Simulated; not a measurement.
# HS (SMILES [SH]): RPA@PBE0/def2-TZVPPD

Aim: the electronic atomisation energy of HS at RPA@PBE0/def2-TZVPPD, from 3 runs. 

Program for the calculation: unnamed code.

27 further runs of the same task are left out: 1 that didn't finish, 26 set aside as unsound or not needed.

### 1 The molecule

HS has 2 atoms, charge 0, and is taken as a doublet. As SMILES, `[SH]`. The coordinates come from a PBE0-D4/def2-TZVP relaxation.

Bond lengths: S1–H2 1.346 Å.

### 2 The energy at RPA@PBE0/def2-TZVPPD

Contents of in.yaml:

```yaml
basis:
  gaussian: {orbitals: def2-TZVPPD.json}
crystal:
  periodic: [false, false, false]
  atoms:
    - {symbol: S, position_ang: [0.574560, -0.187810, 0.295460]}
    - {symbol: H, position_ang: [-0.574560, 0.187810, -0.295460]}
magnetization: {spin_polarized: true, initial_magnetization: 1}
hamiltonian: {xc: {name: PBE0}}
correlation: {method: rpa, frozen_orbitals: {H: 0, S: 5}}
accuracy: high
```

The basis set def2-TZVPPD is read from a file made from the Basis Set Exchange's data (not shown).

On the command line:

```console
dft run in.yaml --threads 1 --pin off --max-ram 3480MiB --events-out events.jsonl --progress --plain --runs-dir runs
```

What it wrote:

```text
Warning: RAYON_NUM_THREADS=1 ignored (pool sized by the plan → 1); use --threads N
Functional definition: PBE0
  name "PBE0"
  parameter a = 0.25
  parameter kappa = 0.804
  parameter beta = 0.06672455060314922
  exchange = (1 - a)*pbe_x(kappa = kappa, mu = beta*pi^2/3) + a*exact_x
  correlation = pbe_c(beta = beta)
851 factors; integrals over basis functions are off by at most 3.3e-9 eV
mean field evaluation 1: about -10846.6055 eV, gradient 6.2e0 eV
mean field evaluation 2: about -10846.6131 eV, gradient 6.2e0 eV
mean field evaluation 4: about -10846.8322 eV, gradient 6.1e-1 eV
mean field evaluation 8: about -10846.8344 eV, gradient 1.3e-2 eV
mean field evaluation 16: about -10846.8344 eV, gradient 6.5e-6 eV
mean field -10846.83435418 eV, -398.6138102678 hartree, gradient 8.1e-8 eV, S^2 0.755465; 0 other end points of the search recorded, 0 dependent functions left out
5 core orbitals not correlated: weight in the atoms' cores, before any rotation towards them, 1.000 or more for the frozen orbitals, at most 0.000 for the correlated occupied ones
reference -10832.66675737 eV, -398.0931606881 hartree; 4, 3 occupied and 59, 60 virtual orbitals, 851 factors
Total energy: -10839.75757997 eV, -398.3537436122 hartree
```

Run time: 3.3 s. Hardware: 1 thread of Arm Neoverse V1, shared host; peak memory 0.18 GiB.

### 3 The H atom

Contents of molecule.yaml:

```yaml
crystal:
  periodic: [false, false, false]
  atoms:
    - {symbol: H, position_ang: [0.000000, 0.000000, 0.000000]}
basis:
  gaussian: {orbitals: def2-TZVPPD.json}
magnetization: {spin_polarized: true, initial_magnetization: 1}
correlation: {method: rpa, frozen_orbitals: {H: 0}}
accuracy: high
hamiltonian: {xc: {name: PBE0}}
```

The basis set def2-TZVPPD is read from a file made from the Basis Set Exchange's data (not shown).

Run the same way, it converges to -0.51649 Eh (log not shown).

### 4 The S atom at the same level

Contents of job.yaml:

```yaml
crystal:
  periodic: [false, false, false]
  atoms:
    - {symbol: S, position_ang: [0.000000, 0.000000, 0.000000]}
basis:
  gaussian: {orbitals: def2-TZVPPD.json}
magnetization: {spin_polarized: true, initial_magnetization: 2}
hamiltonian: {xc: {name: PBE0}}
correlation: {method: rpa, frozen_orbitals: {S: 5}}
accuracy: high
```

The basis set def2-TZVPPD is read from a file made from the Basis Set Exchange's data (not shown).

On the command line:

```console
dft run job.yaml --threads 1 --pin off --max-ram 3480MiB --events-out events.jsonl --progress --plain --runs-dir runs
```

What it wrote:

```text
Warning: RAYON_NUM_THREADS=1 ignored (pool sized by the plan → 1); use --threads N
[... 7 set-up lines as earlier in the session ...]
487 factors; integrals over basis functions are off by at most 2.5e-9 eV
mean field evaluation 1: about -10829.3018 eV, gradient 4.7e0 eV
mean field evaluation 2: about -10829.3023 eV, gradient 4.7e0 eV
mean field evaluation 4: about -10829.4294 eV, gradient 6.2e-1 eV
mean field evaluation 8: about -10829.4308 eV, gradient 2.7e-3 eV
mean field evaluation 16: about -10829.4308 eV, gradient 4.6e-8 eV
mean field -10829.43079440 eV, -397.9742412423 hartree, gradient 8.9e-8 eV, S^2 2.005131; 0 other end points of the search recorded, 0 dependent functions left out
5 core orbitals not correlated: weight in the atoms' cores, before any rotation towards them, 1.000 or more for the frozen orbitals, at most 0.000 for the correlated occupied ones
reference -10816.45204569 eV, -397.4972810246 hartree; 4, 2 occupied and 42, 44 virtual orbitals, 487 factors
Total energy: -10822.09733054 eV, -397.7047414161 hartree
```

Run time: 1.5 s. Hardware: 1 thread of Arm Neoverse V1, shared host; peak memory 0.12 GiB.

### 5 Summary of results

Level: RPA@PBE0/def2-TZVPPD, 5 core orbitals frozen.

| quantity | value |
| --- | --- |
| molecule: total energy | -398.35374 Eh |
| molecule: RPA correlation energy (valence) | -260.6 mEh |
| molecule: ⟨S²⟩ of the reference determinant | 0.755 |
| H atom: total energy | -0.51649 Eh |
| H atom: RPA correlation energy | -16.9 mEh |
| H atom: ⟨S²⟩ of the reference determinant | 0.750 |
| S atom: total energy | -397.70474 Eh |
| S atom: RPA correlation energy (valence) | -207.5 mEh |
| S atom: ⟨S²⟩ of the reference determinant | 2.005 |
| electronic atomisation energy | 3.606 eV |

Taking the molecule apart into free atoms costs 3.61 eV (348 kJ/mol), before zero-point energy and without spin-orbit coupling.
